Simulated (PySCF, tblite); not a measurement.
# C5H4BF3Se: geometry, infrared bands and NMR shifts

What infrared bands and NMR shifts should C5H4BF3Se (`C#CC[Se]/C(=C/F)B(F)F`) show?

Programs: tblite 0.8.0 and PySCF 2.14.0, with density-fitted response routines of our own. Each step states its level of theory. These are calculated values for one molecule in the gas phase, unless marked as measured. Atoms count from 0, in the outputs and in this text.

## 1. The molecule as given

14 atoms, charge 0, multiplicity 1; geometry from: force field or distance geometry start.

Bonds of the start (Å): C0–C1 1.22, C1–C2 1.45, C2–Se3 1.93, Se3–C4 1.91, C4–C5 1.33, C5–F6 1.37, C4–B7 1.56, B7–F8 1.42, B7–F9 1.46, C0–H10 1.07, C2–H11 1.11, C2–H12 1.12, C5–H13 1.09.

## 2. Relaxing the molecule with GFN2-xTB

Job settings and geometry (Å):

```
{"job": {"kind": "relax", "xc": "GFN2-xTB", "basis": "xTB"}, "charge": 0, "multiplicity": 1}
C      2.452400     0.222100     1.269500
C      2.035400    -0.422900     0.316400
C      1.573900    -1.199400    -0.823100
Se    -0.346600    -1.378700    -0.825200
C     -1.285300     0.196900    -0.281900
C     -0.912700     1.421900    -0.654700
F     -1.681000     2.458200    -0.198600
B     -2.548500     0.010100     0.619300
F     -2.447500     0.286800     2.005900
F     -3.552600    -0.968400     0.203800
H      2.812400     0.792700     2.094000
H      1.949600    -0.770300    -1.775900
H      1.979200    -2.230300    -0.692600
H     -0.029200     1.580700    -1.279200
```

The run is started by

```
OMP_NUM_THREADS=1 python probes_run.py task.json out
```

This one command runs all jobs of the session in turn.

What it wrote:

```text
step      E/eV     max force
  0    -851.51159    3.664
  1    -851.94582    6.248
  2    -851.81542    6.592
  3    -852.33824    1.095
  4    -852.39208    0.604
  5    -852.43747    0.461
  6    -852.45349    0.335
  7    -852.46377    0.211
  8    -852.46807    0.159
  9    -852.47208    0.170
 10    -852.47540    0.158
 11    -852.47906    0.226
 12    -852.48346    0.245
 13    -852.48949    0.279
 14    -852.49777    0.310
 15    -852.50772    0.294
 16    -852.51926    0.402
 17    -852.53307    0.450
 18    -852.54614    0.325
 19    -852.55483    0.233
 20    -852.55974    0.173
 21    -852.56330    0.205
 22    -852.56720    0.181
 23    -852.57160    0.164
 24    -852.57558    0.133
 25    -852.57912    0.146
 26    -852.58295    0.167
 27    -852.58694    0.162
 28    -852.59040    0.142
 29    -852.59295    0.104
 30    -852.59489    0.126
 31    -852.59708    0.140
 32    -852.59977    0.167
 33    -852.60251    0.138
 34    -852.60509    0.162
 35    -852.60787    0.170
 36    -852.61158    0.208
 37    -852.61590    0.167
 38    -852.61874    0.123
 39    -852.62087    0.104
 40    -852.62287    0.183
 41    -852.62498    0.192
 42    -852.62682    0.117
 43    -852.62782    0.090
 44    -852.62871    0.080
 45    -852.62991    0.119
 46    -852.63241    0.144
 47    -852.63494    0.138
 48    -852.63693    0.119
 49    -852.63825    0.123
 50    -852.63968    0.116
 51    -852.64143    0.167
 52    -852.64329    0.188
 53    -852.64505    0.137
 54    -852.64646    0.115
 55    -852.64841    0.108
 56    -852.65048    0.127
 57    -852.65265    0.152
 58    -852.65430    0.137
 59    -852.65620    0.138
 60    -852.65916    0.231
 61    -852.65054    0.822
 62    -852.66658    0.235
 63    -852.66998    0.160
 64    -852.67008    0.421
 65    -852.67289    0.057
 66    -852.67334    0.057
 67    -852.67391    0.086
 68    -852.67419    0.063
 69    -852.67463    0.035
 70    -852.67475    0.039
 71    -852.67507    0.041
 72    -852.67534    0.039
 73    -852.67557    0.035
 74    -852.67575    0.036
 75    -852.67597    0.043
 76    -852.67625    0.044
 77    -852.67660    0.056
 78    -852.67698    0.058
 79    -852.67742    0.058
 80    -852.67791    0.076
 81    -852.67831    0.056
 82    -852.67873    0.086
 83    -852.67901    0.054
 84    -852.67943    0.061
 85    -852.67979    0.083
 86    -852.68081    0.123
 87    -852.68190    0.128
 88    -852.68314    0.095
 89    -852.68442    0.104
 90    -852.68629    0.179
 91    -852.68403    0.472
 92    -852.68998    0.221
 93    -852.69163    0.145
 94    -852.69198    0.231
 95    -852.69385    0.077
 96    -852.69422    0.076
 97    -852.69468    0.104
 98    -852.69513    0.060
 99    -852.69605    0.058
100    -852.69632    0.047
101    -852.69688    0.072
102    -852.69757    0.044
103    -852.69796    0.043
104    -852.69826    0.050
105    -852.69851    0.043
106    -852.69871    0.084
107    -852.69889    0.044
108    -852.69902    0.057
109    -852.69912    0.052
110    -852.69923    0.026
111    -852.69942    0.040
112    -852.69949    0.037
113    -852.69960    0.026
114    -852.69971    0.034
115    -852.69995    0.052
116    -852.70036    0.076
117    -852.70096    0.080
118    -852.70160    0.079
119    -852.70208    0.058
120    -852.70237    0.065
121    -852.70263    0.061
122    -852.70295    0.068
123    -852.70331    0.068
124    -852.70365    0.044
125    -852.70395    0.038
126    -852.70413    0.028
127    -852.70428    0.028
128    -852.70438    0.041
129    -852.70446    0.025
130    -852.70454    0.025
131    -852.70465    0.027
132    -852.70480    0.048
133    -852.70498    0.067
134    -852.70513    0.054
135    -852.70524    0.038
136    -852.70531    0.026
137    -852.70538    0.031
138    -852.70545    0.042
139    -852.70553    0.041
140    -852.70560    0.023
141    -852.70564    0.012
142    -852.70566    0.013
143    -852.70568    0.010
144    -852.70569    0.009
```

Hardware: 1 thread of AMD EPYC, shared host.

The steps of the relaxation: (not every step is listed) (the energy doesn't fall at every step)

```csv
step,energy from step 0 (eV),largest force (eV/Å)
0,0.0000,3.6638
1,-0.4342,6.2479
2,-0.3038,6.5918
3,-0.8267,1.0952
4,-0.8805,0.6045
5,-0.9259,0.4612
6,-0.9419,0.3352
7,-0.9522,0.2105
8,-0.9565,0.1593
21,-1.0517,0.2047
34,-1.0935,0.1617
47,-1.1234,0.1384
60,-1.1476,0.2313
73,-1.1640,0.0353
86,-1.1692,0.1235
99,-1.1845,0.0584
112,-1.1879,0.0366
125,-1.1924,0.0381
138,-1.1939,0.0422
139,-1.1939,0.0407
140,-1.1940,0.0227
141,-1.1941,0.0121
142,-1.1941,0.0128
143,-1.1941,0.0100
144,-1.1941,0.0088
```

Distances of close pairs at the start and the end, largest changes first:

```csv
bond,before (Å),after (Å),change (Å)
B7–F9,1.462,1.320,-0.142
B7–F8,1.418,1.310,-0.107
C2–Se3,1.929,1.998,+0.069
C5–F6,1.368,1.338,-0.031
C0–C1,1.224,1.198,-0.026
C2–H12,1.115,1.093,-0.022
C1–C2,1.454,1.435,-0.019
C2–H11,1.110,1.092,-0.018
```

The final coordinates are the input of the step that follows.

## 3. Infrared spectrum with GFN2-xTB

Job settings and geometry (Å):

```
{"job": {"kind": "ir", "xc": "GFN2-xTB", "basis": "xTB"}, "charge": 0, "multiplicity": 1}
C      2.790309     0.251891     1.006596
C      2.177437    -0.343128     0.166438
C      1.418536    -1.052714    -0.823952
Se    -0.386819    -1.617947    -0.180985
C     -1.285960     0.053037     0.009022
C     -0.645695     1.217086    -0.141805
F     -1.278977     2.389209    -0.023183
B     -2.790561    -0.113740     0.360635
F     -3.637996     0.865794     0.559199
F     -3.296559    -1.326888     0.482315
H      3.348088     0.770144     1.728054
H      1.269696    -0.454825    -1.726042
H      1.912693    -1.992591    -1.083980
H      0.405131     1.354199    -0.354478
```

What it wrote:

```text
mode    cm-1     km/mol
  1      25.6      0.09
  2      40.8      0.01
  3      64.4      0.18
  4      97.7      0.58
  5     125.0      0.34
  6     159.3      0.85
  7     189.3      0.55
  8     230.8      9.47
  9     259.7      1.08
 10     296.9      3.31
 11     302.6      1.13
 12     341.3      8.47
 13     364.2      6.67
 14     434.6     27.44
 15     535.3     16.65
 16     567.3    100.93
 17     640.6     26.88
 18     658.5      0.68
 19     672.9     16.96
 20     770.1     22.49
 21     791.6      5.65
 22     866.1     47.62
 23    1000.4      3.23
 24    1093.5      2.91
 25    1096.8    160.07
 26    1154.2      3.00
 27    1225.4    239.29
 28    1274.4    155.04
 29    1324.3    423.63
 30    1385.6      5.14
 31    1602.6    112.46
 32    2275.4      3.33
 33    2939.0      6.19
 34    2946.5      5.68
 35    3071.6     17.89
 36    3398.7     13.29
```

The strongest bands and the atoms that carry them (share of the mass-weighted mode):

```csv
cm⁻¹,km/mol,atoms
435,27.4,"F9 29 %, F8 28 %, C4 15 %, C5 13 %"
567,100.9,"B7 61 %, C4 28 %"
866,47.6,"C4 71 %, F8 12 %"
1097,160.1,"C5 45 %, F6 31 %"
1225,239.3,"H13 42 %, B7 39 %, F9 12 %"
1274,155.0,"B7 41 %, H13 35 %, F9 10 %"
1324,423.6,"B7 57 %, F8 16 %, H13 11 %"
1603,112.5,"C5 49 %, C4 47 %"
```

## 4. NMR shieldings: PBE0/pcSseg-1

Same as in step 3 but for these lines:

```diff
@@ -1,2 +1,2 @@
-{"job": {"kind": "ir", "xc": "GFN2-xTB", "basis": "xTB"}, "charge": 0, "multiplicity": 1}
+{"job": {"kind": "nmr", "xc": "PBE0", "basis": "pcSseg-1"}, "charge": 0, "multiplicity": 1}
 C      2.790309     0.251891     1.006596
```

Method: GIAO PBE0/pcSseg-1 NMR shielding, non-relativistic, gas phase.

What it wrote:

```text
coarse grid: 64200 points
cycle   1  E = -2917.6439464854  dE =  4.217e-01  |g| = 1.013e+00  |ddm| = 3.940e+00
cycle   2  E = -2917.5668667013  dE =  7.708e-02  |g| = 1.146e+00  |ddm| = 1.288e+00
cycle   3  E = -2917.7507808536  dE = -1.839e-01  |g| = 2.137e-01  |ddm| = 7.797e-01
cycle   4  E = -2917.7564760182  dE = -5.695e-03  |g| = 1.007e-01  |ddm| = 1.824e-01
cycle   5  E = -2917.7585606486  dE = -2.085e-03  |g| = 3.087e-02  |ddm| = 8.564e-02
cycle   6  E = -2917.7587646727  dE = -2.040e-04  |g| = 6.963e-03  |ddm| = 2.437e-02
cycle   7  E = -2917.7587756736  dE = -1.100e-05  |g| = 1.759e-03  |ddm| = 8.165e-03
cycle   8  E = -2917.7587763799  dE = -7.063e-07  |g| = 4.639e-04  |ddm| = 2.026e-03
final grid: 136624 points
cycle   9  E = -2917.7588412264  dE = -2.649e-08  |g| = 6.400e-04  |ddm| = 2.411e-03
cycle  10  E = -2917.7588410864  dE =  1.400e-07  |g| = 1.001e-03  |ddm| = 1.562e-03
cycle  11  E = -2917.7588413255  dE = -2.391e-07  |g| = 1.479e-04  |ddm| = 9.538e-04
cycle  12  E = -2917.7588413304  dE = -4.958e-09  |g| = 1.898e-05  |ddm| = 1.348e-04
cycle  13  E = -2917.7588413305  dE = -7.185e-11  |g| = 8.312e-06  |ddm| = 2.025e-05
converged SCF energy = -2917.7588413305

GIAO shielding tensors (ppm)
atom      isotropic    diamagn.    paramagn.     s11        s22        s33       span
  0 C      104.584     257.706    -153.122     34.335     42.216    237.202    202.867
  1 C      103.612     264.302    -160.691     -2.070     14.774    298.131    300.201
  2 C      164.668     248.747     -84.079    150.896    166.795    176.312     25.416
  3 Se    1406.741    2997.358   -1590.617   1086.610   1373.036   1760.578    673.968
  4 C       73.400     261.410    -188.011    -13.054     83.392    149.861    162.915
  5 C       18.643     251.249    -232.606    -82.012     59.071     78.870    160.882
  6 F      240.234     470.111    -229.877     76.608    231.897    412.197    335.588
  7 B       78.580     193.227    -114.647     68.371     80.428     86.940     18.569
  8 F      251.673     464.942    -213.269     91.374    297.163    366.481    275.107
  9 F      247.460     467.303    -219.842     94.681    291.147    356.554    261.873
 10 H       29.741      34.242      -4.501     24.572     25.007     39.644     15.072
 11 H       28.232      29.218      -0.985     22.317     27.405     34.974     12.657
 12 H       28.527      27.413       1.115     21.707     27.274     36.602     14.895
 13 H       24.431      32.033      -7.602     18.485     24.779     30.029     11.544
```

Run time: 2 min. Hardware: 1 thread of AMD EPYC, shared host; peak memory 1 GiB.

The references, computed at this level on geometries of the same kind, shield at (ppm): 1H TMS 31.72, 13C TMS 186.9, 19F CFCl3 170.9, 11B BF3·OEt2 100.1, 77Se Me2Se 1758. Their shielding less the atom's gives the shift. The references are single molecules in the gas phase, so shifts against H2O, NH3, PH3, H3PO4 or CFCl3 are not on the usual liquid scales and can be off by tens of ppm. Atoms listed in one row are averaged.

```csv
atoms,environment,σ (ppm),δ (ppm)
C5,alkene CH,18.6,168.3
C4,fully substituted alkene carbon,73.4,113.5
C1,alkyne carbon,103.6,83.3
C0,terminal alkyne carbon,104.6,82.3
C2,propargylic sp3 CH2 bonded to Se,164.7,22.3
H13,hydrogen on an alkene CH,24.43,7.29
"H11, H12",hydrogen on a propargylic sp3 CH2 bonded to Se,28.38,3.34
H10,hydrogen on a terminal alkyne carbon,29.74,1.98
Se3,selenium bonded to 2 C,1407,352
F6,vinylic fluorine,240.2,-69.3
"F8, F9",fluorine bonded to B,249.6,-78.6
B7,"boron bonded to C, 2 F",78.6,21.5
```

The run also stored atomic charges by several schemes (e):

```csv
atoms,Mulliken,IAO,Hirshfeld,ESP fit
C0,-0.32,-0.23,-0.10,-0.55
C1,0.21,-0.04,-0.05,0.25
C2,-0.31,-0.39,-0.07,-0.56
Se3,0.07,0.26,0.09,0.03
C4,-0.56,-0.39,-0.15,-0.54
C5,0.34,0.18,0.05,0.33
F6,-0.26,-0.25,-0.07,-0.20
B7,0.83,0.72,0.29,0.84
"F8, F9",-0.28,-0.31,-0.13,-0.29
```

Mayer bond orders: C0–C1 2.53, C1–C2 0.99, C2–Se3 1.06, Se3–C4 1.03, C4–C5 1.73, C5–F6 0.98, C4–B7 0.89, B7–F8 1.15, B7–F9 1.11.

The fields below are evaluated on a grid from the run's orbitals.

Frontier orbitals at PBE0/pcSseg-1, with the share of their density that lies nearest to each atom:

```csv
orbital,energy (eV),lies on
HOMO,-6.53,Se3 64 %; C5 14 %; C4 8 %
LUMO,-1.53,C5 29 %; B7 26 %; C4 17 %
```

ELF in a plane through or near 5 of the atoms.

Ten even steps from '0' (0.00) to '9' (0.96):
```
0000000000000000000000000000
0000000000000000000000000000
0000000000000000000000000000
0000000000000000000000000000
0000000000000000221000000000
0000002332100000232000000000
0000014655400233110014310000
0000135678710367510058862000
0000246789840158853264684000
0000257963640037468357884000
0000146731751247279434321000
0000013568865548776132000000
0000000125567142511476300000
0000000278754453610477410000
0000000699724324820254200000
0000000498303799830000000000
0000000022001578630000000000
0000000000000234200000000000
0000000000000000000000000000
0000000000000000000000000000
```
The map spans 12.6 Å across and 9.4 Å up, centred on the molecule. Atoms in the plane (x, y in Å): C1 (-2.2, 0.0), Se3 (0.2, -1.6), C4 (1.3, -0.1), B7 (2.8, -0.3), F8 (3.7, 0.6).

On the surface of density 0.002 e/bohr³ the electrostatic potential runs from -0.80 V near F8 to 1.73 V near B7.

## 5. What came out

| quantity | value |
| --- | --- |
| strongest single infrared mode (GFN2-xTB) | 1324 cm⁻¹, 424 km/mol |
| zero-point energy (GFN2-xTB) | 48.9 kcal/mol |
| 13C shifts against TMS (PBE0/pcSseg-1) | 168.3, 113.5, 83.3, 82.3, 22.3 ppm |
| 1H shifts against TMS (PBE0/pcSseg-1, means over atoms taken as alike) | 7.29, 3.34, 1.98 ppm |
| 77Se shifts against Me2Se (PBE0/pcSseg-1) | 352 ppm |
| 19F shifts against CFCl3 (PBE0/pcSseg-1, means over atoms taken as alike) | -69.3, -78.6 ppm |
| 11B shifts against BF3·OEt2 (PBE0/pcSseg-1) | 21.5 ppm |
| surface potential, least and greatest | -0.80 V and 1.73 V |

**Reading.** Over 144 steps the energy fell by 1.194 eV; of the close pairs, B7–F9 changed most, 1.462 to 1.320 Å. No mode is imaginary among the 36: a minimum at this level. The strongest single mode, at 1324 cm⁻¹, moves mainly B7. Unscaled tight-binding wavenumbers are off by several per cent, some by more. Its intensities can rank the bands wrongly. H13 (hydrogen on an alkene CH) lies farthest downfield among hydrogen, at 7.29 ppm; attached to an sp2 carbon and in the plane of the double bond. At PBE0/pcSseg-1: The widest tensor belongs to Se3: span 674 ppm, with a paramagnetic part of -1591 ppm. At PBE0/pcSseg-1, counted by nearest atom on the grid, the HOMO lies on Se3 64 %; C5 14 %, the LUMO on C5 29 %; B7 26 %. Spin-orbit coupling is left out, which matters for shieldings and couplings at and beside the heavy atoms.
